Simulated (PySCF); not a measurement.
# PBE0/6-31G(d) (density fitting with def2-universal-jkfit, spherical functions) run of C4H3Br (SMILES C#CC(=C)Br)

What is the vertical singlet–triplet gap of C4H3Br at PBE0/6-31G* (density fitting with def2-universal-jkfit, spherical functions)? 

Program for the calculation: PySCF 2.14.0.

2 further runs of the same task are left out: 2 set aside as unsound or not needed.

## 1. The system as given

C4H3Br: 8 atoms, total charge 0, spin state singlet. SMILES: `C#CC(=C)Br`. Geometry: relaxed at GFN2-xTB.

Bond lengths: C1–C2 1.201 Å, C2–C3 1.406 Å, C3–C4 1.327 Å, C3–Br5 1.929 Å, C1–H6 1.049 Å, C4–H7 1.076 Å, C4–H8 1.077 Å. Angles: C1–C2–C3 176.9°, C2–C3–C4 125.6°, C2–C3–Br5 114.0°, C4–C3–Br5 120.4°, C2–C1–H6 178.1°, C3–C4–H7 121.9°, C3–C4–H8 120.4°, H7–C4–H8 117.7°.

## 2. The energy at PBE0/6-31G(d) (density fitting with def2-universal-jkfit, spherical functions)

File run.py:

```python
from pyscf import gto, dft

mol = gto.M(
    atom='''
C     -1.058606     3.235495     2.189663
C     -0.393120     1.577978     0.789395
C      0.409012    -0.262162    -0.951628
C      0.358330    -2.740972    -0.581374
Br     1.668836     1.110687    -4.083793
H     -1.649504     4.637350     3.460391
H      1.002708    -4.053330    -1.995116
H     -0.337694    -3.505045     1.172462
''',
    unit='bohr',
    charge=0,
    verbose=4,
    basis='6-31g*',
    max_memory=1860,
)

myscf = dft.RKS(mol)
myscf.xc = 'pbe0'
myscf = myscf.density_fit(auxbasis='def2-universal-jkfit')
myscf.grids.level = 4
myscf.conv_tol = 1e-10
myscf.kernel()
if not myscf.converged:
    myscf = myscf.newton().run(myscf.mo_coeff, myscf.mo_occ)

energy = myscf.e_tot
print(f'total energy: {energy:.8f} hartree')
```

On the command line:

```
$ OMP_NUM_THREADS=1 python run.py
```

Log:

```text
PySCF version 2.14.0

[... 78 lines left out ...]
converged SCF energy = -2727.48264739202
total energy: -2727.48264739 hartree
```

It took 18 s on 1 thread of Arm Neoverse V1, shared host; peak memory 0.43 GiB.

## 3. The triplet

File input.xyz:

```xyz
8
C4H3Br
C     -0.560190     1.712150     1.158720
C     -0.208030     0.835030     0.417730
C      0.216440    -0.138730    -0.503580
C      0.189620    -1.450460    -0.307650
Br     0.883110     0.587750    -2.161050
H     -0.872880     2.453980     1.831160
H      0.530610    -2.144930    -1.055770
H     -0.178700    -1.854790     0.620440
```

File input.py:

```python
from pyscf import gto, dft

mol = gto.M(
    atom='input.xyz',
    basis='6-31g*',
    max_memory=1860,
    verbose=3,
    spin=2,
)

mf = dft.UKS(mol)
mf.xc = 'pbe0'
mf = mf.density_fit(auxbasis='def2-universal-jkfit')
mf.grids.level = 4
mf.conv_tol = 1e-10
mf.kernel()
if not mf.converged:
    mf = mf.newton().run(mf.mo_coeff, mf.mo_occ)

etot = mf.e_tot
print('Final energy', etot)
```

On the command line:

```
$ OMP_NUM_THREADS=1 python input.py
```

Log:

```text
WARN: HOMO -0.100757226030973 >= LUMO -0.285575947311852

WARN: HOMO -0.108838708684669 >= LUMO -0.136706410357403

WARN: HOMO -0.11817664475223 >= LUMO -0.156006133972287

WARN: HOMO -0.138387555385865 >= LUMO -0.169071683363032

WARN: HOMO -0.13733049230279 >= LUMO -0.162456669470503

WARN: HOMO -0.138651179573166 >= LUMO -0.160110255679401

WARN: HOMO -0.140008444650946 >= LUMO -0.159102327147531

WARN: HOMO -0.140251632109479 >= LUMO -0.158709253906262

WARN: HOMO -0.140610511253388 >= LUMO -0.158662278705933

WARN: HOMO -0.140585675294071 >= LUMO -0.158520953846928

WARN: HOMO -0.140657578268435 >= LUMO -0.158547309695967

WARN: HOMO -0.140657660493788 >= LUMO -0.158544586886796

WARN: HOMO -0.14066046172357 >= LUMO -0.158538374871534

WARN: HOMO -0.140657589265603 >= LUMO -0.158533755758138

WARN: HOMO -0.140660585358874 >= LUMO -0.158535370174441

WARN: HOMO -0.140660417052421 >= LUMO -0.15853421339423

WARN: HOMO -0.140661213866115 >= LUMO -0.158534475249097

converged SCF energy = -2727.35915447531  <S^2> = 2.0178921  2S+1 = 3.0119045
Final energy -2727.35915447531
```

Run time: 44 s. Hardware: 1 thread of Arm Neoverse V1, shared host; peak memory 0.45 GiB.

## 4. Summary of results

Level: PBE0/6-31G* (density fitting with def2-universal-jkfit, spherical functions).

```
                                        quantity           value
                           singlet: total energy  -2727.48265 Eh
                          singlet: dipole moment          1.64 D
                            singlet: HOMO energy        -7.13 eV
                            singlet: LUMO energy        -1.01 eV
                          singlet: HOMO–LUMO gap         6.12 eV
                           triplet: total energy  -2727.35915 Eh
                          triplet: dipole moment          1.31 D
     triplet: HOMO energy (highest over α and β)        -3.83 eV
                                   triplet: ⟨S²⟩           2.018
vertical energy of the triplet above the singlet        3.360 eV
```

What this shows: At this shape the triplet lies 3.36 eV (324 kJ/mol) above the singlet. Mulliken charges (singlet) run from -0.50 on C1 to +0.33 on C2.
